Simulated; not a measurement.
# Al5W: the cost of one run

Program: an electronic-structure code. Level of theory: DFT PBE, scalar-relativistic, plane waves, PAW. These are calculated values, not measurements.

## (1) The starting structure

Symmetry: P6/mmm, No. 191, hexagonal system. Conventional cell: a = 5.201 Å, b = 5.201 Å, c = 4.012 Å, α = 90.00°, β = 90.00°, γ = 120.00°. Al (site symmetry -6m2) is surrounded by 6 Al at 2.51 Å. Al (site symmetry mmm) has 8 Al at 2.51 to 2.60 Å as nearest neighbours. W (site symmetry 6/mmm) is surrounded by 18 Al at 3.00 to 3.28 Å.

Structure file:

```
Al W
1.0
     5.20122    0.00000    0.00000
    -2.60061    4.50439    0.00000
     0.00000    0.00000    4.01189
Al W
5 1
Direct
  0.33333 0.66667 0.00000
  0.66667 0.33333 0.00000
  0.50000 0.00000 0.50000
  0.50000 0.50000 0.50000
  0.00000 0.50000 0.50000
  0.00000 0.00000 0.00000
```

This is candidate A: SrCu5 type (P6/mmm, No. 191).

(A quick probe on a coarse mesh, which set the mesh and smearing, is not shown.)

## (3) A loose first relaxation (candidate A)

input.yaml reads:

```yaml
crystal:
  lattice:
    - [5.201219521, 0.0, 0.0]
    - [-2.6006097604, 4.5043882358, 0.0]
    - [0.0, 0.0, 4.0118890338]
  atoms:
    - { symbol: Al, position: [0.3333333333, 0.6666666667, 0.0] }
    - { symbol: Al, position: [0.6666666667, 0.3333333333, 0.0] }
    - { symbol: Al, position: [0.5, 0.0, 0.5] }
    - { symbol: Al, position: [0.5, 0.5, 0.5] }
    - { symbol: Al, position: [0.0, 0.5, 0.5] }
    - { symbol: W, position: [0.0, 0.0, 0.0] }
basis:
  ecutwfc: 420
kpoints:
  mp_grid: { grid: [6, 6, 4] }
hamiltonian:
  xc: pbe
scf:
  occupations: { method: gaussian, width: 0.1 }
  lower_state_search: "off"
output:
  forces: true
  stress: true
  eigenvalues: true
relax:
  adjacent_minimum: "off"
  f_tol: 0.04
  max_steps: 70
  cell: { stress_tol: 0.4 }
```

Started as:

```sh
dft run input.yaml --threads 1 --pin off --max-ram 2560MiB --backend cpu --events-out ev --progress --plain --runs-dir out
```

What time and memory should one allow on 1 thread of Intel Xeon Platinum 8259CL at 2.50GHz (Skylake/Cascade Lake), shared host?

About 40 s, with a peak of 0.42 GiB.
